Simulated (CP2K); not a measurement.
# GFN2-xTB run of C3H9In (trimethylindium (TMIn))

Aim: the vertical ionisation energy of C3H9In (trimethylindium (TMIn)) at GFN2-xTB, from 2 runs. 

Program for the calculation: CP2K 2026.2.

2 further runs of the same task are left out: 2 set aside as unsound or not needed.

## 1. The structure to begin with

C3H9In: 13 atoms, total charge 0, spin state singlet. SMILES: `[CH3][In]([CH3])[CH3]`. Geometry: relaxed at PBE0-D4/def2-TZVP.

Bond lengths: C1–In2 2.164 Å, In2–C3 2.164 Å, In2–C4 2.164 Å, C1–H5 1.091 Å, C1–H6 1.094 Å, C1–H7 1.091 Å, C3–H8 1.091 Å, C3–H9 1.091 Å, C3–H10 1.094 Å, C4–H11 1.091 Å, C4–H12 1.094 Å, C4–H13 1.091 Å. Some angles: C1–In2–C3 120.0°, C1–In2–C4 120.1°, C3–In2–C4 119.9°, In2–C1–H5 111.3°, In2–C1–H6 109.3°, In2–C1–H7 111.3°, In2–C3–H8 111.3°, In2–C3–H9 111.4°, In2–C3–H10 109.2°, In2–C4–H11 111.4°.

## 2. A single-point energy at GFN2-xTB

File qs.inp:

```
&global
 project qs
 run_type ENERGY
 print_level MEDIUM
&end global
&force_eval
 method QUICKSTEP
 &dft
  # Quickstep
  &qs
   method XTB
   eps_default 1.0E-10
   &xtb
    gfn_type TBLITE
    &tblite
     method GFN2
    &end tblite
    check_atomic_charges F
   &end xtb
  &end qs
  &poisson
   periodic NONE
   poisson_solver ANALYTIC
  &end poisson
  &scf
   scf_guess ATOMIC
   eps_scf 1.0E-06
   max_scf 150
   added_mos 8
   &diagonalization
    algorithm STANDARD
   &end diagonalization
   &mixing
    method DIRECT_P_MIXING
    alpha 0.4
   &end mixing
   &smear ON
    method FERMI_DIRAC
    electronic_temperature [K] 300
   &end smear
  &end scf
  # extra output
  &print
   &moments
    periodic F
    reference COM
    max_moment 1
   &end moments
   &mo ON
    energies T
    occupation_numbers T
    ndigits 6
    &each
     qs_scf 0
    &end each
    add_last NUMERIC
   &end mo
   &hirshfeld OFF
   &end hirshfeld
  &end print
 &end dft
 # structure
 &subsys
  &cell
   abc 20.3 21.3 20.2
   periodic NONE
  &end cell
  &coord
   C      9.339550    12.590750     9.038250
   In     9.853650    10.689550     9.934150
   C     11.321050    10.604250    11.522050
   C      8.889150     8.874650     9.257850
   H     10.175150    13.290850     9.087350
   H      8.500850    13.032250     9.584050
   H      9.034250    12.469850     7.997750
   H     11.122150     9.774650    12.202250
   H     11.346450    11.535350    12.090350
   H     12.312950    10.450150    11.087650
   H      8.591050     8.948950     8.210950
   H      7.987050     8.702050     9.851750
   H      9.541750     8.009150     9.383950
  &end coord
 &end subsys
&end force_eval
```

The run is started by

```sh
$ OMP_NUM_THREADS=1 cp2k.psmp -i qs.inp -o qs.out
```

The log of the run:

```text
CP2K| version string:                                       CP2K version 2026.2
 CP2K| Input file name                                                    qs.inp

 GLOBAL| Basis set file name                                           BASIS_SET
 GLOBAL| Potential file name                                           POTENTIAL
 GLOBAL| Coordinate file name                                      __STD_INPUT__
 GLOBAL| Method name                                                        CP2K
 GLOBAL| Project name                                                         qs
 GLOBAL| Run type                                                         ENERGY
 GLOBAL| FFT library                                                       FFTW3
 GLOBAL| Diagonalization library                                       ScaLAPACK
 GLOBAL| Global print level                                               MEDIUM
 GLOBAL| Total number of message passing processes                             1
 GLOBAL| Number of threads for this process                                    1
 GLOBAL| CPU model name                                                  UNKNOWN

 CELL| Volume [angstrom^3]:                                          8734.278000
 CELL| Vector a [angstrom]:      20.300     0.000     0.000   |a| =    20.300000
 CELL| Vector b [angstrom]:       0.000    21.300     0.000   |b| =    21.300000
 CELL| Vector c [angstrom]:       0.000     0.000    20.200   |c| =    20.200000
 CELL| Angle (b,c), alpha [degree]:                                    90.000000
 CELL| Angle (a,c), beta  [degree]:                                    90.000000
 CELL| Angle (a,b), gamma [degree]:                                    90.000000
 CELL| Numerically orthorhombic:                                             YES
 CELL| Periodicity                                                          NONE

 GENERATE|  Preliminary Number of Bonds generated:                             0
 GENERATE|  Achieved consistency in connectivity generation.

                  #####   #####        #     #   #     #       #
                 #     # #     #      #    ##### #     #   # #####  ####
                 #     # #           #       #   ###   #       #   #    #
                 #     #  #####     #        #   #  #  #   #   #   ######
                 #   # #       #   #         #   #   # #   #   #   #
                 #    #  #     #  #          #   #  #  # # #   #    #   #
                  #### #  #####  #           #   ###   ##  #   #     ###

                                   GFN2-xTB
                                 Version 0.0

 xTB| Parameter file                                             xTB1_parameters
 xTB| Basis expansion STO-NG                                                   6
 xTB| Basis expansion STO-NG for Hydrogen                                      4
 xTB| Repulsive pair potential accuracy                               0.1000E-09
 xTB| Repulsive enhancement factor                                      0.000000
 xTB| Halogen interaction potential                                            T
 xTB| Halogen interaction potential cutoff radius                         20.000
 xTB| Nonbonded interactions                                                   F
 xTB| vdW potential type:                                              DFTD3(BJ)
 xTB| D3 Dispersion: Parameter                                         dftd3.dat
 xTB| Huckel constants ks kp kd                        1.850     2.250     2.000
 xTB| Huckel constants ksp k2sh                                  2.080     2.850
 xTB| Mataga-Nishimoto exponent                                            2.000
 xTB| Repulsion potential exponent                                         1.500
 xTB| Coordination number scaling kcn(s) kcn(p) kc     0.006    -0.003    -0.005
 xTB| Electronegativity scaling                                           -0.007
 xTB| Halogen potential scaling kxr kx2                          1.300     0.440
 xTB| SCC mixer:                                                       AUTO
 xTB| tblite accuracy:                                                 1.000E+00
 xTB| tblite SCC mixer damping:                                            0.400
 xTB| tblite SCC mixer iterations:                                           250
 xTB| tblite SCC mixer memory:                                               250
 xTB| tblite SCC mixer solver:                                         GVD
 xTB| tblite SCC mixer omega0:                                         1.000E-02
 xTB| tblite SCC mixer min weight:                                     1.000E+00
 xTB| tblite SCC mixer max weight:                                     1.000E+05
 xTB| tblite SCC mixer weight factor:                                  1.000E-02

 ATOMIC KIND INFORMATION

  1. Atomic kind: C                                     Number of atoms:       3

     Orbital Basis Set                                                 C _STO-4G

       Number of orbital shell sets:                                           2
       Number of orbital shells:                                               2
       Number of primitive Cartesian functions:                                8
       Number of Cartesian basis functions:                                    4
       Number of spherical basis functions:                                    4
       Norm type:                                                              3

     AE Potential information for                                         Carbon
       Gaussian exponent of the core charge distribution:               3.373250
       Electronic configuration (s p d ...):                       2   2   0   0

  2. Atomic kind: In                                    Number of atoms:       1

     Orbital Basis Set                                                 In_STO-4G

       Number of orbital shell sets:                                           3
       Number of orbital shells:                                               3
       Number of primitive Cartesian functions:                               11
       Number of Cartesian basis functions:                                   10
       Number of spherical basis functions:                                    9
       Norm type:                                                              3

     AE Potential information for                                         Indium
       Gaussian exponent of the core charge distribution:               0.964506
       Electronic configuration (s p d ...):                       2   1   0   0

  3. Atomic kind: H                                     Number of atoms:       9

     Orbital Basis Set                                                 H _STO-3G

       Number of orbital shell sets:                                           1
       Number of orbital shells:                                               1
       Number of primitive Cartesian functions:                                3
       Number of Cartesian basis functions:                                    1
       Number of spherical basis functions:                                    1
       Norm type:                                                              3

     AE Potential information for                                       Hydrogen
       Gaussian exponent of the core charge distribution:              12.500000
       Electronic configuration (s p d ...):                       1   0   0   0

 MOLECULE KIND INFORMATION

 All atoms are their own molecule, skipping detailed information

 TOTAL NUMBERS AND MAXIMUM NUMBERS

  Total number of            - Atomic kinds:                                   3
                             - Atoms:                                         13
                             - Shell sets:                                    18
                             - Shells:                                        18
                             - Primitive Cartesian functions:                 62
                             - Cartesian basis functions:                     31
                             - Spherical basis functions:                     30

  Maximum angular momentum of the orbital basis functions:                     2

 MODULE QUICKSTEP: ATOMIC COORDINATES IN ANGSTROM

   Atom Kind Element         X             Y             Z       Z(eff)     Mass
      1    1 C     6      9.339550     12.590750      9.038250   4.0000  12.0107
      2    2 In   49      9.853650     10.689550      9.934150   3.0000 114.8180
      3    1 C     6     11.321050     10.604250     11.522050   4.0000  12.0107
      4    1 C     6      8.889150      8.874650      9.257850   4.0000  12.0107
      5    3 H     1     10.175150     13.290850      9.087350   1.0000   1.0079
      6    3 H     1      8.500850     13.032250      9.584050   1.0000   1.0079
[... 5 lines of this table left out ...]
     12    3 H     1      7.987050      8.702050      9.851750   1.0000   1.0079
     13    3 H     1      9.541750      8.009150      9.383950   1.0000   1.0079

 SCF PARAMETERS         Density guess:                                    ATOMIC
                        --------------------------------------------------------
                        max_scf:                                             150
                        max_scf_history:                                       0
                        max_diis:                                              4
                        --------------------------------------------------------
                        eps_scf:                                        1.00E-06
                        eps_scf_history:                                0.00E+00
                        eps_diis:                                       1.00E-01
                        eps_eigval:                                     1.00E-05
                        --------------------------------------------------------
                        level_shift [a.u.]:                             0.000000
                        added MOs                                        18    0
                        --------------------------------------------------------
                        Mixing method:                           DIRECT_P_MIXING
                        --------------------------------------------------------
                        Smear method:                                FERMI_DIRAC
                        Electronic temperature [K]:                        300.0
                        Electronic temperature [a.u.]:                  9.50E-04
                        Accuracy threshold:                             1.00E-10
                        --------------------------------------------------------
                        No outer SCF

 PW_GRID| Information for grid number                                          1
 PW_GRID| Cutoff [a.u.]                                                      1.0
 PW_GRID| spherical cutoff:                                                   NO
 PW_GRID|   Bounds   1             -9       8                Points:          18
 PW_GRID|   Bounds   2            -10       9                Points:          20
 PW_GRID|   Bounds   3             -9       8                Points:          18
 PW_GRID| Volume element (a.u.^3)   9.096         Volume (a.u.^3)     58941.8303
 PW_GRID| Grid span                                                    FULLSPACE

 POISSON| Solver                                                        ANALYTIC
 POISSON| Periodicity                                                       NONE

 Extrapolation method: initial_guess

 Number of electrons:                                                         24
 Number of occupied orbitals:                                                 12
 Number of molecular orbitals:                                                30

 Number of orbital functions:                                                 30
 Number of independent orbital functions:                                     30

 SCF WAVEFUNCTION OPTIMIZATION

  Step     Update method      Time    Convergence         Total energy    Change
  ------------------------------------------------------------------------------
     1 TBLite/Diag 0.40E+00    0.0     0.99559561       -11.7565464416 -1.18E+01
     2 TBLite/Diag 0.40E+00    0.0     0.70012287       -12.1406878500 -3.84E-01
     3 TBLite/Diag 0.40E+00    0.0     0.12790874       -12.1489589341 -8.27E-03
     4 TBLite/Diag 0.40E+00    0.0     0.00284330       -12.1489141165  4.48E-05
     5 TBLite/Diag 0.40E+00    0.0     0.01983912       -12.1490634385 -1.49E-04
     6 TBLite/Diag 0.40E+00    0.0     0.00182661       -12.1490713620 -7.92E-06
     7 TBLite/Diag 0.40E+00    0.0     0.00247935       -12.1490744137 -3.05E-06
     8 TBLite/Diag 0.40E+00    0.0     0.00030148       -12.1490744376 -2.39E-08
     9 TBLite/Diag 0.40E+00    0.0     0.00000819       -12.1490744383 -6.33E-10
    10 TBLite/Diag 0.40E+00    0.0     0.00004918       -12.1490744400 -1.72E-09
    11 TBLite/Diag 0.40E+00    0.0     0.00001108       -12.1490744401 -7.75E-11
    12 TBLite/Diag 0.40E+00    0.0     0.00000173       -12.1490744401 -3.06E-12
    13 TBLite/Diag 0.40E+00    0.0     0.00000043       -12.1490744401 -1.74E-13

  *** SCF run converged in    13 steps ***

  Core Hamiltonian energy:                                    -12.33296815448100
  Repulsive potential energy:                                   0.16723934761336
  Electrostatic energy:                                         0.02216489702948
  Self-consistent dispersion energy:                           -0.00553238299745
  Non-self consistent dispersion energy:                        0.00002185276455
  Correction for halogen bonding:                               0.00000000000000
  Electronic entropic energy:                                  -0.00000000000000
  Fermi energy:                                                -0.24229678568392

  Total energy:                                               -12.14907444007105
  Total energy (extrapolated to T->0):                        -12.14907444007105

 MULLIKEN POPULATION ANALYSIS

  # Atom   Element   Kind        Atomic population                    Net charge
       1     C          1                 4.176973                     -0.176973
       3     C          1                 4.177100                     -0.177100
       4     C          1                 4.176994                     -0.176994
       2     In         2                 2.891900                      0.108100
       5     H          3                 0.951059                      0.048941
       6     H          3                 0.956294                      0.043706
[... 5 lines of this table left out ...]
      12     H          3                 0.956343                      0.043657
      13     H          3                 0.951142                      0.048858
 # Total charge                          24.000000                      0.000000

 TB_DIPOLE| Dipole type                                             non-periodic
 TB_DIPOLE| Ref. Point [Bohr]      18.61826232      20.20055086      18.77610754
 TB_DIPOLE| Moment [a.u.]           0.00397997      -0.00012628      -0.00403880
 TB_DIPOLE| Moment [Debye]          0.01011607      -0.00032096      -0.01026559
 TB_DIPOLE| Derivative [a.u.]       0.00000000       0.00000000       0.00000000

 MO| EIGENVALUES AND OCCUPATION NUMBERS
 MO|
 MO|  Index      Eigenvalue [a.u.]        Eigenvalue [eV]             Occupation
 MO|      1              -0.573165             -15.596617               2.000000
 MO|      2              -0.564488             -15.360501               2.000000
 MO|      3              -0.564455             -15.359601               2.000000
 MO|      4              -0.516586             -14.057018               2.000000
 MO|      5              -0.460677             -12.535650               2.000000
 MO|      6              -0.460428             -12.528890               2.000000
[... 22 lines of this table left out ...]
 MO|     29               0.934196              25.420770               0.000000
 MO|     30               0.940153              25.582869               0.000000
 MO| Sum:                                                              24.000000
 MO| E(Fermi):           -0.242297 a.u.         -6.593231 eV
 MO| Band gap:            0.160431 a.u.          4.365538 eV

 ENERGY| Total FORCE_EVAL ( QS ) energy [hartree]            -12.149074440071054

 MEMORY| Estimated peak process memory [MiB]                                 140

 -------------------------------------------------------------------------------
 ----                             MULTIGRID INFO                            ----
 -------------------------------------------------------------------------------
 total grid count     :           506              cutoff [a.u.]            1.00

 -------------------------------------------------------------------------------
 -                                                                             -
 -                                T I M I N G                                  -
 -                                                                             -
 -------------------------------------------------------------------------------
 SUBROUTINE                       CALLS  ASD         SELF TIME        TOTAL TIME
                                MAXIMUM       AVERAGE  MAXIMUM  AVERAGE  MAXIMUM
 CP2K                                 1  1.0    0.002    0.002    0.030    0.030
 qs_energies                          1  2.0    0.000    0.000    0.024    0.024
 scf_env_do_scf                       1  3.0    0.000    0.000    0.021    0.021
 scf_env_do_scf_inner_loop           13  4.0    0.003    0.003    0.021    0.021
 qs_scf_new_mos                      13  5.0    0.000    0.000    0.012    0.012
 calculate_dm_sparse                 14  6.0    0.000    0.000    0.007    0.007
 cp_dbcsr_plus_fm_fm_t               14  7.0    0.000    0.000    0.007    0.007
 dbcsr_multiply_generic              14  8.0    0.000    0.000    0.005    0.005
 qs_ks_update_qs_env                 13  5.0    0.000    0.000    0.005    0.005
 rebuild_ks_matrix                   13  6.0    0.000    0.000    0.004    0.004
 build_tblite_ks_matrix              13  7.0    0.004    0.004    0.004    0.004
 copy_dbcsr_to_fm                    27  6.4    0.000    0.000    0.003    0.003
 qs_init_subsys                       1  2.0    0.001    0.001    0.003    0.003
 make_m2s                            28  9.0    0.000    0.000    0.003    0.003
 dbcsr_complete_redistribute         55  8.2    0.002    0.002    0.003    0.003
 -------------------------------------------------------------------------------

 -------------------------------------------------------------------------------
```

Run time: 0.22 s. Hardware: 1 thread of Arm Neoverse V2, shared host.

[end of part 1 of 2]
